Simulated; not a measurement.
# PaB (rocksalt): the equilibrium volume

At what volume is PaB (rocksalt) free of pressure? This structure was made by substitution into a known type, so it needn't be the compound's stable form.

Method: DFT PBE+U (U_eff = 3 eV on Pa 5f), scalar-relativistic, plane waves, PAW.

1 further run of the same task is left out (for a known fault of the program).

**1. Starting point**

The structure is cubic, space group Fm-3m (No. 225). The conventional cell has a = 5.217 Å, b = 5.217 Å, c = 5.217 Å, α = 90.00°, β = 90.00°, γ = 90.00°. Pa (site symmetry m-3m) is surrounded by 6 B at 2.61 Å. B (site symmetry m-3m) is surrounded by 6 Pa at 2.61 Å.

As a file:

```
CELL_PARAMETERS angstrom
0.00000 2.60856 2.60856
2.60856 0.00000 2.60856
2.60856 2.60856 0.00000
ATOMIC_POSITIONS crystal
Pa 0.50000 0.50000 0.50000
B 0.00000 0.00000 0.00000
```

The moments start at Pa 2.00 μB.

**2. A coarse mesh, to find the state of the open shells**

Input file input.yaml:

```yaml
crystal:
  lattice:
    - [0.0, 2.6085639698, 2.6085639698]
    - [2.6085639698, 0.0, 2.6085639698]
    - [2.6085639698, 2.6085639698, 0.0]
  atoms:
    - { symbol: Pa, position: [0.5, 0.5, 0.5], spin: 2.0 }
    - { symbol: B, position: [0.0, 0.0, 0.0] }
basis:
  ecutwfc: 420
  ecutrho_ratio: 4
kpoints:
  mp_grid: { grid: [5, 5, 5] }
hamiltonian:
  xc: pbe
  hubbard: { sites: [{ species: Pa, l: f, u_eff: 3.0 }] }
scf:
  occupations: { method: gaussian, width: 0.05 }
output:
  forces: true
  stress: true
  eigenvalues: true
  populations: true
  hubbard: { sites: [{ species: Pa, l: f }] }
magnetization:
  spin_polarized: true
```

Standard output (excerpt; [...] marks lines left out):

```text
Warning: RAYON_NUM_THREADS=2 ignored (pool sized by the plan → 2); use --threads N
Pa: projections on atomic orbitals take those of the free atom [Xe 4f14 5d10] 5f2 6s2 6p6 6d1 7s2, of charge +0.00 (hamiltonian.pseudopotentials.projection_atoms); the dataset's partial waves leave at most 6.5e-5 of an orbital's norm unspanned inside its sphere
B: projections on atomic orbitals take those of the free atom [He] 2s2 2p1, of charge +0.00 (hamiltonian.pseudopotentials.projection_atoms); the dataset's partial waves leave at most 3.0e-9 of an orbital's norm unspanned inside its sphere
band count auto-derived: 18, from the close of a first SCF at 13 (N_el = 16.0; filled up to band 8; 13 by the electrons, moments and atoms)
[...]
Pseudopotentials: kind: paw
Pseudopotential: Pa, paw, valence charge 13, recommended cutoff 420 eV (normal), Pa.paw
Pseudopotential: B, paw, valence charge 3, recommended cutoff 420 eV (normal), B.paw
Functional definition: PBE
[...]
Crystal: 2 atoms, lattice volume = 35.500 Å³
Basis set: ecut = 420 eV, 725 PW (Γ), exchange–correlation on 50×50×50 points (8 copies of the dense FFT grid, shifted against one another)
Bands: 13, of which v1, the nominal top of the filled ones, is band 8 counted from 1 (7 counted from 0)
Symmetry: 48 space group operations
Space group: Fm-3m (ITA 225), of the structure as read, at distance tolerance 3.3e-5 Å
[...]
Absolute magnetization: 0.2844 μB (∫|ρ↑−ρ↓|, with the PAW one-centre terms)
Spin contamination: 0.0003 ħ² per cell (⟨S²⟩ above its minimum at these occupations)
Per-site moments (μB) at R_I (Å): [(0.13991855989678903, 1.0760326375425), (0.05687309667003735, 1.0760326375425)]
Free energy (F): -13802.086674 eV
[...]
E sigma→0 (E₀):  -13802.084344 eV
Entropy (-TS):   -0.004661 eV (-2.330 meV/atom)
Fermi energy:    15.595456 eV
[...]
--- Forces (eV/Å), atoms counted from 1 ---
  atom   1  Pa     0.00000000    -0.00000000    -0.00000000
  atom   2  B     -0.00000000     0.00000000    -0.00000000
[...]
--- Stress (GPa, compression-positive) ---
        4.111717       0.000000      -0.000000
        0.000000       4.111717      -0.000000
       -0.000000       0.000000       4.111717
  P = ⅓ Tr σ = 4.1117 GPa (41.117 kbar)
--- Band table (eV; the first three rows and the last of 20) ---
[...]
Occupation matrices written to <dir>
--- Löwdin populations: 2 sites ---
  site symbol       q [e]    m [muB]
     0     Pa     12.7272     0.2174
     1      B      3.2420     0.0665
  spilling = 0.001931 (of n_electrons = 16.000000)
--- Occupation matrices: 1 shell (run DFT+U table (all-electron-ortho-atomic); ε = 2.87e-5) ---
  Pa0 f_5F: site group Oh (m-3m)
  Pa0 f_5F up     Tr n = 0.6076  λ = 0.045 0.059 0.059 0.059 0.129 0.129 0.129  [xyz 1.00 (A2u 1.00) A2u(1.00) | 3× z(x2-y2) 0.33 (T2u 1.00) T2u(1.00) | 3× z3 0.33 (T1u 1.00) T1u(1.00)]
  Pa0 f_5F dn     Tr n = 0.4298  λ = 0.036 0.037 0.037 0.037 0.095 0.095 0.095  [xyz 1.00 (A2u 1.00) A2u(1.00) | 3× z(x2-y2) 0.33 (T2u 1.00) T2u(1.00) | 3× z3 0.33 (T1u 1.00) T1u(1.00)]
  Tr n, λ and their labels are of the run-group-symmetrised matrices; stabiliser: 48 of 96 elements of G0×{1,Θ} (closed), max defect 5.0e-16 at τ = 6.1e-6
```

Run time: 4.6 s. Hardware: 2 threads of an x86-64 CPU, shared host; peak memory 0.37 GiB.

Result: volume 17.750 Å³/atom, pressure 4.11 GPa, a metal on this mesh, moments in the atoms' spheres Pa 0.14; B 0.06 μB.

**3. The same volume on a finer mesh**

input.yaml, as its differences from that of step 2:

```diff
@@ -12,3 +12,3 @@
 kpoints:
-  mp_grid: { grid: [5, 5, 5] }
+  mp_grid: { grid: [10, 10, 10] }
 hamiltonian:
@@ -18,2 +18,3 @@
   occupations: { method: gaussian, width: 0.05 }
+  lower_state_search: "off"
 output:
@@ -26 +27,7 @@
   spin_polarized: true
+checkpoint:
+  read: start.run
+  write: ck
+  compress: false
+  write_wavefunctions: false
+  write_every: 100000
```

start.run holds the state that an earlier run reached from these same starting moments.

Standard output (excerpt; [...] marks lines left out):

```text
Warning: RAYON_NUM_THREADS=2 ignored (pool sized by the plan → 2); use --threads N
Pa: projections on atomic orbitals take those of the free atom [Xe 4f14 5d10] 5f2 6s2 6p6 6d1 7s2, of charge +0.00 (hamiltonian.pseudopotentials.projection_atoms); the dataset's partial waves leave at most 6.5e-5 of an orbital's norm unspanned inside its sphere
B: projections on atomic orbitals take those of the free atom [He] 2s2 2p1, of charge +0.00 (hamiltonian.pseudopotentials.projection_atoms); the dataset's partial waves leave at most 3.0e-9 of an orbital's norm unspanned inside its sphere
band count auto-derived: 18 (N_el = 16.0; filled up to band 8; 13 by the electrons, moments and atoms)
[...]
[... 4 set-up lines as earlier in the session ...]
[...]
Crystal: 2 atoms, lattice volume = 35.500 Å³
[...]
WARN: the starting moments were not kept: the SCF closed with an absolute magnetisation of 3.4e-6 μB, where they sum to 2 μB in size (1 site). That is at most 0.1 of that sum. Measured as dr2_m measures the in/out step, that magnetisation stands 2.4e-12 eV from none, at or under the [...]
        0.000000       0.000000       4.490504
  P = ⅓ Tr σ = 4.4905 GPa (44.905 kbar)
--- Band table (eV; the first three rows and the last of 94) ---
  k-point 0 ↑: bands = ["-26.9647", "-2.4846", "-2.4846", "-2.4846", "7.6314", "15.1780", "15.1780", "15.1780", "16.3618", "16.6966", "16.6966", "16.6966", "17.7911", "17.7911", "17.7911", "18.9470", "18.9470", "21.0291"]
[...]
Occupation matrices written to <dir>
--- Löwdin populations: 2 sites ---
  site symbol       q [e]    m [muB]
     0     Pa     12.7219     0.0000
     1      B      3.2473     0.0000
  spilling = 0.001923 (of n_electrons = 16.000000)
--- Occupation matrices: 1 shell (run DFT+U table (all-electron-ortho-atomic); ε = 2.07e-5) ---
  Pa0 f_5F: site group Oh (m-3m)
  Pa0 f_5F up     Tr n = 0.5170  λ = 0.041 0.047 0.047 0.047 0.111 0.111 0.111  [xyz 1.00 (A2u 1.00) A2u(1.00) | 3× z(x2-y2) 0.33 (T2u 1.00) T2u(1.00) | 3× z3 0.33 (T1u 1.00) T1u(1.00)]
  Pa0 f_5F dn     Tr n = 0.5170  λ = 0.041 0.047 0.047 0.047 0.111 0.111 0.111  [xyz 1.00 (A2u 1.00) A2u(1.00) | 3× z(x2-y2) 0.33 (T2u 1.00) T2u(1.00) | 3× z3 0.33 (T1u 1.00) T1u(1.00)]
  Tr n, λ and their labels are of the run-group-symmetrised matrices; stabiliser: 96 of 96 elements of G0×{1,Θ} (closed), max defect 1.3e-6 at τ = 4.4e-6
```

Wall time 5.7 s (2 threads of an x86-64 CPU, shared host); peak memory 0.41 GiB.

Result: volume 17.750 Å³/atom, pressure 4.49 GPa, metallic, no moment left.

**4. Next volume: 18.282 Å³/atom**

Input file input.yaml:

```yaml
crystal:
  lattice:
    - [0.0, 2.6343390394, 2.6343390394]
    - [2.6343390394, 0.0, 2.6343390394]
    - [2.6343390394, 2.6343390394, 0.0]
  atoms:
    - { symbol: Pa, position: [0.5, 0.5, 0.5], spin: 0.05 }
    - { symbol: B, position: [0.0, 0.0, 0.0] }
basis:
  ecutwfc: 420
  ecutrho_ratio: 4
kpoints:
  mp_grid: { grid: [10, 10, 10] }
hamiltonian:
  xc: pbe
  hubbard:
    sites:
      - { species: Pa, l: f, u_eff: 3.0, starting_ns: start.occupation_matrices }
    ns_hold: { iters: 6 }
scf:
  occupations: { method: gaussian, width: 0.05 }
  lower_state_search: "off"
output:
  forces: true
  stress: true
  eigenvalues: true
  populations: true
  hubbard: { sites: [{ species: Pa, l: f }] }
magnetization:
  spin_polarized: true
```

The open shells start from the occupation matrices of the run at the neighbouring geometry (file start.occupation_matrices).

Standard output (excerpt; [...] marks lines left out):

```text
Warning: RAYON_NUM_THREADS=2 ignored (pool sized by the plan → 2); use --threads N
Pa: projections on atomic orbitals take those of the free atom [Xe 4f14 5d10] 5f2 6s2 6p6 6d1 7s2, of charge +0.00 (hamiltonian.pseudopotentials.projection_atoms); the dataset's partial waves leave at most 6.5e-5 of an orbital's norm unspanned inside its sphere
B: projections on atomic orbitals take those of the free atom [He] 2s2 2p1, of charge +0.00 (hamiltonian.pseudopotentials.projection_atoms); the dataset's partial waves leave at most 3.0e-9 of an orbital's norm unspanned inside its sphere
hamiltonian.hubbard.sites[].starting_ns: atoms 0 take their starting occupation matrices from start.occupation_matrices, whose run converged (SHA-256 )
band count auto-derived: 18, from the close of a first SCF at 13 (N_el = 16.0; filled up to band 8; 13 by the electrons, moments and atoms)
[...]
[... 2 set-up lines as earlier in the session ...]
[...]
WARN: the starting moments were not kept: the SCF closed with an absolute magnetisation of 8.4e-6 μB, where they sum to 0.05 μB in size (1 site). That is at most 0.1 of that sum. Measured as dr2_m measures the in/out step, that magnetisation stands 9.1e-12 eV from none, at or under the [...]
  P = ⅓ Tr σ = 0.2646 GPa (2.646 kbar)
--- Band table (eV; the first three rows and the last of 94) ---
[...]
Occupation matrices written to <dir>
--- Löwdin populations: 2 sites ---
  site symbol       q [e]    m [muB]
     0     Pa     12.6976     0.0000
     1      B      3.2713    -0.0000
  spilling = 0.001944 (of n_electrons = 16.000000)
--- Occupation matrices: 1 shell (run DFT+U table (all-electron-ortho-atomic); ε = 1.92e-4) ---
  Pa0 f_5F: site group Oh (m-3m)
  Pa0 f_5F up     Tr n = 0.5096  λ = 0.037 0.048 0.048 0.048 0.110 0.110 0.110  [xyz 1.00 (A2u 1.00) A2u(1.00) | 3× z(x2-y2) 0.33 (T2u 1.00) T2u(1.00) | 3× z3 0.33 (T1u 1.00) T1u(1.00)]
  Pa0 f_5F dn     Tr n = 0.5096  λ = 0.037 0.048 0.048 0.048 0.110 0.110 0.110  [xyz 1.00 (A2u 1.00) A2u(1.00) | 3× z(x2-y2) 0.33 (T2u 1.00) T2u(1.00) | 3× z3 0.33 (T1u 1.00) T1u(1.00)]
  specified occupation → Pa0 f_5F up: matrix, ‖Δ‖_F = 0.0047, Tr Δ = +0.0074, displaced = 0.0043, d_λ = 0.0047; orbital distance = 0.0000
  specified occupation → Pa0 f_5F dn: matrix, ‖Δ‖_F = 0.0047, Tr Δ = +0.0074, displaced = 0.0043, d_λ = 0.0047; orbital distance = 0.0000
  Tr n, λ and their labels are of the run-group-symmetrised matrices; stabiliser: 96 of 96 elements of G0×{1,Θ} (closed), max defect 1.6e-6 at τ = 4.1e-5
```

Run time: 10 s. Hardware: 2 threads of an x86-64 CPU, shared host; peak memory 0.41 GiB.

Read off: volume 18.282 Å³/atom, pressure 0.26 GPa, metallic, no moment left.

**5. Stepping to 18.318 Å³/atom**

input.yaml, as its differences from that of step 4:

```diff
@@ -2,5 +2,5 @@
   lattice:
-    - [0.0, 2.6343390394, 2.6343390394]
-    - [2.6343390394, 0.0, 2.6343390394]
-    - [2.6343390394, 2.6343390394, 0.0]
+    - [0.0, 2.6360817339, 2.6360817339]
+    - [2.6360817339, 0.0, 2.6360817339]
+    - [2.6360817339, 2.6360817339, 0.0]
   atoms:
```

start.occupation_matrices holds the open shells' occupation matrices from the neighbouring geometry.

Standard output (excerpt; [...] marks lines left out):

```text
Warning: RAYON_NUM_THREADS=2 ignored (pool sized by the plan → 2); use --threads N
Pa: projections on atomic orbitals take those of the free atom [Xe 4f14 5d10] 5f2 6s2 6p6 6d1 7s2, of charge +0.00 (hamiltonian.pseudopotentials.projection_atoms); the dataset's partial waves leave at most 6.5e-5 of an orbital's norm unspanned inside its sphere
B: projections on atomic orbitals take those of the free atom [He] 2s2 2p1, of charge +0.00 (hamiltonian.pseudopotentials.projection_atoms); the dataset's partial waves leave at most 3.0e-9 of an orbital's norm unspanned inside its sphere
hamiltonian.hubbard.sites[].starting_ns: atoms 0 take their starting occupation matrices from start.occupation_matrices, whose run converged (SHA-256 )
band count auto-derived: 18, from the close of a first SCF at 13 (N_el = 16.0; filled up to band 8; 13 by the electrons, moments and atoms)
[...]
[... 2 set-up lines as earlier in the session ...]
[...]
WARN: the starting moments were not kept: the SCF closed with an absolute magnetisation of 1.1e-5 μB, where they sum to 0.05 μB in size (1 site). That is at most 0.1 of that sum. Measured as dr2_m measures the in/out step, that magnetisation stands 2.1e-11 eV from none, at or under the [...]
  P = ⅓ Tr σ = -0.0052 GPa (-0.052 kbar)
--- Band table (eV; the first three rows and the last of 94) ---
[...]
Occupation matrices written to <dir>
--- Löwdin populations: 2 sites ---
  site symbol       q [e]    m [muB]
     0     Pa     12.6959     0.0000
     1      B      3.2730     0.0000
  spilling = 0.001946 (of n_electrons = 16.000000)
--- Occupation matrices: 1 shell (run DFT+U table (all-electron-ortho-atomic); ε = 9.37e-5) ---
  Pa0 f_5F: site group Oh (m-3m)
  Pa0 f_5F up     Tr n = 0.5092  λ = 0.036 0.048 0.048 0.048 0.110 0.110 0.110  [xyz 1.00 (A2u 1.00) A2u(1.00) | 3× z(x2-y2) 0.33 (T2u 1.00) T2u(1.00) | 3× z3 0.33 (T1u 1.00) T1u(1.00)]
  Pa0 f_5F dn     Tr n = 0.5092  λ = 0.036 0.048 0.048 0.048 0.110 0.110 0.110  [xyz 1.00 (A2u 1.00) A2u(1.00) | 3× z(x2-y2) 0.33 (T2u 1.00) T2u(1.00) | 3× z3 0.33 (T1u 1.00) T1u(1.00)]
  specified occupation → Pa0 f_5F up: matrix, ‖Δ‖_F = 0.0003, Tr Δ = +0.0005, displaced = 0.0003, d_λ = 0.0003; orbital distance = 0.0000
  specified occupation → Pa0 f_5F dn: matrix, ‖Δ‖_F = 0.0003, Tr Δ = +0.0005, displaced = 0.0003, d_λ = 0.0003; orbital distance = 0.0000
  Tr n, λ and their labels are of the run-group-symmetrised matrices; stabiliser: 96 of 96 elements of G0×{1,Θ} (closed), max defect 3.0e-6 at τ = 2.0e-5
```

Run time: 11 s. Hardware: 2 threads of an x86-64 CPU, shared host; peak memory 0.41 GiB.

In short: volume 18.318 Å³/atom, pressure -0.01 GPa, metallic, no moment left.

**6. The way to zero pressure**

```csv
step,level,mesh,relaxed,volume (Å³/atom),pressure (GPa)
2,PBE+U,5×5×5,nothing,17.750,4.11
3,PBE+U,10×10×10,nothing,17.750,4.49
4,PBE+U,10×10×10,nothing,18.282,0.26
5,PBE+U,10×10×10,nothing,18.318,-0.01
```

How the cell compares, before and after:

| cell as typed | before | after | change |
| --- | --- | --- | --- |
| a (Å) | 3.689 | 3.728 | +1.1 % |
| b (Å) | 3.689 | 3.728 | +1.1 % |
| c (Å) | 3.689 | 3.728 | +1.1 % |
| volume (Å³/atom) | 17.750 | 18.318 | +3.2 % |
| shortest distance (Å) | 2.609 | 2.636 | +1.1 % |
| space group | Fm-3m | Fm-3m | same |

**7. Results**

| quantity | value |
| --- | --- |
| volume | 18.318 Å³/atom |
| pressure | -0.01 GPa |
| conventional cell | a = 5.272 Å, b = 5.272 Å, c = 5.272 Å, α = 90.00°, β = 90.00°, γ = 90.00° |
| gap on the mesh | none (metal) |

In words: Over the 4 runs shown the cell moved from 17.75 to 18.32 Å³/atom, a change of +3.2 %, where the pressure is zero within 0.01 GPa. Spin–orbit coupling is left out, though the cell holds Pa; in elements this heavy it can shift levels and gaps by tenths of an eV. A run loses the moments it was seeded with; other starts can end magnetic.
